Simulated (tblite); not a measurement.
# GFN1-xTB run of C2H7N2Si (SMILES [H]/N=C/CN[SiH2])

What is the electronic atomisation energy of C2H7N2Si at GFN1-xTB? 

Program for the calculation: tblite 0.8.0.

14 further runs of the same task are left out: 14 set aside as unsound or not needed.

### Step 1. The structure to begin with

The species is C2H7N2Si (12 atoms), meant as a doublet with charge 0. SMILES: `[H]/N=C/CN[SiH2]`. The shape was relaxed beforehand at GFN1-xTB. This is one conformer, not always the lowest.

Bond lengths: N1–C2 1.260 Å, C2–C3 1.501 Å, C3–N4 1.469 Å, N4–Si5 1.740 Å, N1–H6 1.023 Å, C2–H7 1.100 Å, C3–H8 1.095 Å, C3–H9 1.096 Å, N4–H10 1.014 Å, Si5–H11 1.465 Å, Si5–H12 1.463 Å. Some angles: N1–C2–C3 120.6°, C2–C3–N4 110.0°, C3–N4–Si5 127.5°, N1–C2–H7 124.4°, C3–C2–H7 115.1°, C2–N1–H6 113.7°, C2–C3–H8 110.1°, C2–C3–H9 109.2°, N4–C3–H8 109.9°, N4–C3–H9 108.9°.

### Step 2. Vibrational wavenumbers at GFN1-xTB

input.xyz

```xyz
12

N     -0.940133     1.882382     1.521788
C     -0.320336     1.312154     0.584373
C      0.221432    -0.076846     0.761462
N     -0.196767    -0.926800    -0.360912
Si     0.640167    -1.183621    -1.865085
H     -1.264511     2.823512     1.286794
H     -0.147277     1.757100    -0.406509
H     -0.135970    -0.502981     1.704243
H      1.316802    -0.035922     0.787640
H     -1.194639    -1.089924    -0.279468
H      1.993747    -1.524320    -1.420858
H      0.027495    -2.434745    -2.313487
```

script.py

```python
import json
import numpy as np
from tblite.interface import Calculator
from tblite.interface import symbols_to_numbers
from ase.data import atomic_masses

symbols = list(map(str, np.loadtxt("input.xyz", skiprows=2, usecols=0, dtype=str, ndmin=1)))
numbers = np.array(symbols_to_numbers(symbols))
positions = np.loadtxt("input.xyz", skiprows=2, usecols=(1, 2, 3), ndmin=2) / 0.5291772

calc = Calculator("GFN1-xTB", numbers, positions, charge=0, uhf=1)
calc.set("verbosity", 0)
calc.set("accuracy", 0.01)
calc.add("spin-polarization", 1.0)
result = calc.singlepoint()
h = 0.005  # bohr
n = positions.size
H, D = np.zeros((n, n)), np.zeros((n, 3))
for a in range(n):
    g, d = [], []
    for sign in (1, -1):
        x = positions.ravel().copy()
        x[a] += sign * h
        calc.update(x.reshape(-1, 3))
        y = calc.singlepoint()
        g.append(y.get('gradient').ravel())
        d.append(y.get('dipole'))
    H[a], D[a] = (g[0] - g[1]) / (2 * h), (d[0] - d[1]) / (2 * h)
mass = np.repeat(atomic_masses[numbers], 3)
H = (H + H.T) / 2 / np.sqrt(np.outer(mass, mass))
# project out translations and rotations
com = positions - atomic_masses[numbers] @ positions / atomic_masses[numbers].sum()
T = [np.tile(v, len(numbers)) for v in np.eye(3)] + [np.cross(com, v).ravel() for v in np.eye(3)]
U, sv, _ = np.linalg.svd((np.array(T) * np.sqrt(mass)).T)
Q = U[:, (sv > 1e-3 * sv.max()).sum():]
w, V = np.linalg.eigh(Q.T @ H @ Q)
freq = np.sign(w) * np.sqrt(np.abs(w)) * 5140.487
inten = (((Q @ V).T / np.sqrt(mass)) @ D) ** 2
inten = inten.sum(axis=1) * 974.88
print(f"E = {result.get('energy'):.8f} Eh, max gradient {np.abs(result.get('gradient')).max():.2e} Eh/bohr")
print("mode   frequency/cm^-1   IR/(km/mol)")
for i, (v, s) in enumerate(zip(freq, inten), 1):
    print(f"{i:4d} {v:14.2f} {s:14.3f}")
zpe = freq[freq > 0].sum() / 2 / 219474.63
print(f"imaginary modes: {(freq < -10).sum()}, zero-point energy {zpe:.6f} Eh = {zpe * 627.5095:.4f} kcal/mol")
out = {k: np.asarray(result.get(k)).tolist() for k in ("energy", "gradient", "charges", "dipole", "orbital-energies", "orbital-occupations")}
out.update(symbols=symbols, positions=(positions * 0.529177210903).tolist(), frequencies=freq.tolist(), intensities=inten.tolist(), zpe=zpe)
json.dump(out, open("results.json", "w"))
```

Launch:

```bash
$ python script.py
```

Output:

```text
E = -16.17193512 Eh, max gradient 1.21e-05 Eh/bohr
mode   frequency/cm^-1   IR/(km/mol)
   1          49.95          2.128
   2          60.81         16.822
   3         118.64          1.353
   4         200.32          3.333
   5         328.71         30.519
   6         436.91         36.145
   7         541.17        153.687
   8         629.68        115.387
   9         666.70        176.776
  10         684.95         32.797
  11         745.71         89.798
  12         822.97        282.203
  13         934.98         46.324
  14         994.76         63.576
  15        1018.09         33.785
  16        1090.46         60.762
  17        1122.11         74.002
  18        1193.94         14.691
  19        1276.20         14.776
  20        1326.66         62.734
  21        1357.65         64.612
  22        1437.12          8.712
  23        1718.23        117.339
  24        2097.03        209.110
  25        2107.18        435.256
  26        2912.05         57.291
  27        2984.22         11.554
  28        3021.49         20.690
  29        3369.81          5.254
  30        3413.86          3.697
imaginary modes: 0, zero-point energy 0.088079 Eh = 55.2706 kcal/mol
```

It took 2.2 s on 1 thread of Intel Xeon at 2.70GHz, shared host.

### Step 3. The C atom: the energy at GFN1-xTB

calc.py

```python
"""GFN1-xTB single point"""
import json
import numpy as np
from tblite.interface import Calculator

symbols = ["C"]
numbers = np.array([6])
positions = np.array([
    [0.000000, 0.000000, 0.000000],
]) / 0.529177210903  # angstrom to bohr

calculator = Calculator("GFN1-xTB", numbers, positions, charge=0, uhf=2)
calculator.set("verbosity", 0)
calculator.set("accuracy", 0.1)
calculator.add("spin-polarization", 1.0)
result = calculator.singlepoint()

print(f"total energy: {result.get('energy') * 627.5095:.8f} kcal/mol")
eps = np.atleast_2d(result.get("orbital-energies")) * 27.211386
occ = np.atleast_2d(result.get("orbital-occupations"))
filled = occ.sum(axis=0) if eps.shape[0] == 1 else occ[0]
homo = np.nonzero(filled > 0.5)[0].max()
print("  MO   occupation   energy/eV")
for i in range(max(0, homo - 4), min(eps.shape[1], homo + 5)):
    print(f"{i + 1:4d} {filled[i]:10.4f} {eps[0, i]:12.4f}")
mu = result.get("dipole") * 2.541746
print(f"dipole: {np.linalg.norm(mu):.4f} D, components " + " ".join(f"{c:.4f}" for c in mu))
q = result.get("charges")
print("Charges:", " ".join(f"{s}{i + 1}={c:+.4f}" for i, (s, c) in enumerate(zip(symbols, q))))
out = {k: np.asarray(result.get(k)).tolist() for k in ("energy", "gradient", "charges", "dipole", "orbital-energies", "orbital-occupations")}
out.update(symbols=symbols, positions=(positions * 0.529177210903).tolist())
json.dump(out, open("results.json", "w"))
```

Run the same way, it converges to -1.78467 Eh (log not shown).

### Step 4. The H atom: the energy at GFN1-xTB

run.py

```python
import json
import numpy as np
from ase import Atoms
from ase.units import Bohr
from tblite.ase import TBLite
from ase.units import kcal, mol as mol_
from ase.units import Debye

system = Atoms(["H"], positions=Bohr * np.array([
    [0.000000, 0.000000, 0.000000],
]))
start = system.get_positions()

system.calc = TBLite(
    method="GFN1-xTB",
    charge=0,
    multiplicity=2,
    accuracy=0.1,
    spin_polarization=1.0,
)
print(f"E: {system.get_potential_energy() / (kcal / mol_):.6f} kcal/mol")
print(f"Dipole: {np.linalg.norm(system.get_dipole_moment()) / Debye:.4f} D")
print("Charges:", np.round(system.get_charges(), 4))
json.dump(dict(energy=system.get_potential_energy(), forces=system.get_forces().tolist(), dipole=system.get_dipole_moment().tolist(), charges=system.get_charges().tolist(),
               symbols=system.get_chemical_symbols(), start=start.tolist(), final=system.positions.tolist()), open("results.json", "w"))
```

Run the same way, it converges to -0.43724 Eh (log not shown).

### Step 5. The N atom: a single-point energy at GFN1-xTB

input.xyz

```xyz
1

N      0.000000     0.000000     0.000000
```

xtb_job.py

```python
import json
import numpy as np
from tblite.interface import Calculator
from tblite.interface import symbols_to_numbers

symbols = list(map(str, np.loadtxt("input.xyz", skiprows=2, usecols=0, dtype=str, ndmin=1)))
numbers = np.array(symbols_to_numbers(symbols))
positions = np.loadtxt("input.xyz", skiprows=2, usecols=(1, 2, 3), ndmin=2) / 0.52917721

calculator = Calculator("GFN1-xTB", numbers, positions, charge=0, uhf=3)
calculator.set("accuracy", 0.1)
calculator.add("spin-polarization", 1.0)
res = calculator.singlepoint()

print(f"Total energy: {res.get('energy') * 2625.4996:.8f} kJ/mol")
eps = np.atleast_2d(res.get("orbital-energies")) * 27.211386
occ = np.atleast_2d(res.get("orbital-occupations"))
filled = occ.sum(axis=0) if eps.shape[0] == 1 else occ[0]
homo = np.nonzero(filled > 0.5)[0].max()
print(f"HOMO {eps[0, homo]:.4f} eV")
if homo + 1 < eps.shape[1]:
    print(f"LUMO {eps[0, homo + 1]:.4f} eV, gap {eps[0, homo + 1] - eps[0, homo]:.4f} eV")
mu = res.get("dipole") * 2.541746
print(f"|mu|: {np.linalg.norm(mu):.4f} D, components " + " ".join(f"{c:.4f}" for c in mu))
q = res.get("charges")
print("Charges:", " ".join(f"{s}{i + 1}={c:+.4f}" for i, (s, c) in enumerate(zip(symbols, q))))
out = {k: np.asarray(res.get(k)).tolist() for k in ("energy", "gradient", "charges", "dipole", "orbital-energies", "orbital-occupations")}
out.update(symbols=symbols, positions=(positions * 0.529177210903).tolist())
json.dump(out, open("results.json", "w"))
```

Run the same way, it converges to -3.00978 Eh (log not shown).

### Step 6. The Si atom: a single-point energy at GFN1-xTB

xtb_job.py

```python
import json
import numpy as np
from tblite.interface import Calculator
from tblite.interface import symbols_to_numbers

geometry = """
Si     0.000000     0.000000     0.000000
"""
lines = [l.split() for l in geometry.strip().splitlines()]
symbols = [l[0] for l in lines]
numbers = np.array(symbols_to_numbers(symbols))
positions = np.array([l[1:4] for l in lines], float) / 0.529177210903

calculator = Calculator("GFN1-xTB", numbers, positions, charge=0, uhf=2)
calculator.set("verbosity", 0)
calculator.set("accuracy", 0.1)
calculator.add("spin-polarization", 1.0)
wfn = calculator.singlepoint()

print(f"E(total): {wfn.get('energy') * 2625.4996:.8f} kJ/mol")
eps = np.atleast_2d(wfn.get("orbital-energies")) * 27.211386
occ = np.atleast_2d(wfn.get("orbital-occupations"))
filled = occ.sum(axis=0) if eps.shape[0] == 1 else occ[0]
homo = np.nonzero(filled > 0.5)[0].max()
print(f"HOMO {eps[0, homo]:.4f} eV")
if homo + 1 < eps.shape[1]:
    print(f"LUMO {eps[0, homo + 1]:.4f} eV, gap {eps[0, homo + 1] - eps[0, homo]:.4f} eV")
mu = wfn.get("dipole") * 2.541746
print(f"dipole: {np.linalg.norm(mu):.4f} D, components " + " ".join(f"{c:.4f}" for c in mu))
q = wfn.get("charges")
print("Charges:", " ".join(f"{s}{i + 1}={c:+.4f}" for i, (s, c) in enumerate(zip(symbols, q))))
out = {k: np.asarray(wfn.get(k)).tolist() for k in ("energy", "gradient", "charges", "dipole", "orbital-energies", "orbital-occupations")}
out.update(symbols=symbols, positions=(positions * 0.529177210903).tolist())
json.dump(out, open("results.json", "w"))
```

Run the same way, it converges to -1.65220 Eh (log not shown).

### Step 7. Results

Level: GFN1-xTB.

| quantity | value |
| --- | --- |
| molecule: total energy | -16.17194 Eh |
| molecule: dipole moment | 2.22 D |
| molecule: HOMO energy (as the program lists it) | -8.99 eV |
| molecule: LUMO energy (as the program lists it) | -7.27 eV |
| molecule: largest force on an atom | 0.001 eV/Å |
| molecule: lowest harmonic wavenumber | 50 cm⁻¹ |
| molecule: highest harmonic wavenumber | 3414 cm⁻¹ |
| molecule: zero-point energy | 231.3 kJ/mol |
| C atom: total energy | -1.78467 Eh |
| C atom: dipole moment | 0.00 D |
| C atom: HOMO energy (as the program lists it) | -11.29 eV |
| C atom: largest force on an atom | 0.000 eV/Å |
| H atom: total energy | -0.43724 Eh |
| H atom: dipole moment | 0.00 D |
| H atom: largest force on an atom | 0.000 eV/Å |
| N atom: total energy | -3.00978 Eh |
| N atom: dipole moment | 0.00 D |
| N atom: HOMO energy (as the program lists it) | -14.97 eV |
| N atom: largest force on an atom | 0.000 eV/Å |
| Si atom: total energy | -1.65220 Eh |
| Si atom: dipole moment | 0.00 D |
| Si atom: HOMO energy (as the program lists it) | -8.34 eV |
| Si atom: LUMO energy (as the program lists it) | -3.14 eV |
| Si atom: largest force on an atom | 0.000 eV/Å |
| electronic atomisation energy | 50.889 eV |

Taking the molecule apart into free atoms costs 50.89 eV (1174 kcal/mol), before zero-point energy and without spin-orbit coupling. Tight-binding and semi-empirical models aren't fitted to free atoms, so this value can be far from the true one. All 30 modes (molecule) are real, so the shape is a minimum at this level. Mulliken charges (molecule) run from -0.42 on N1 to +0.21 on H10.
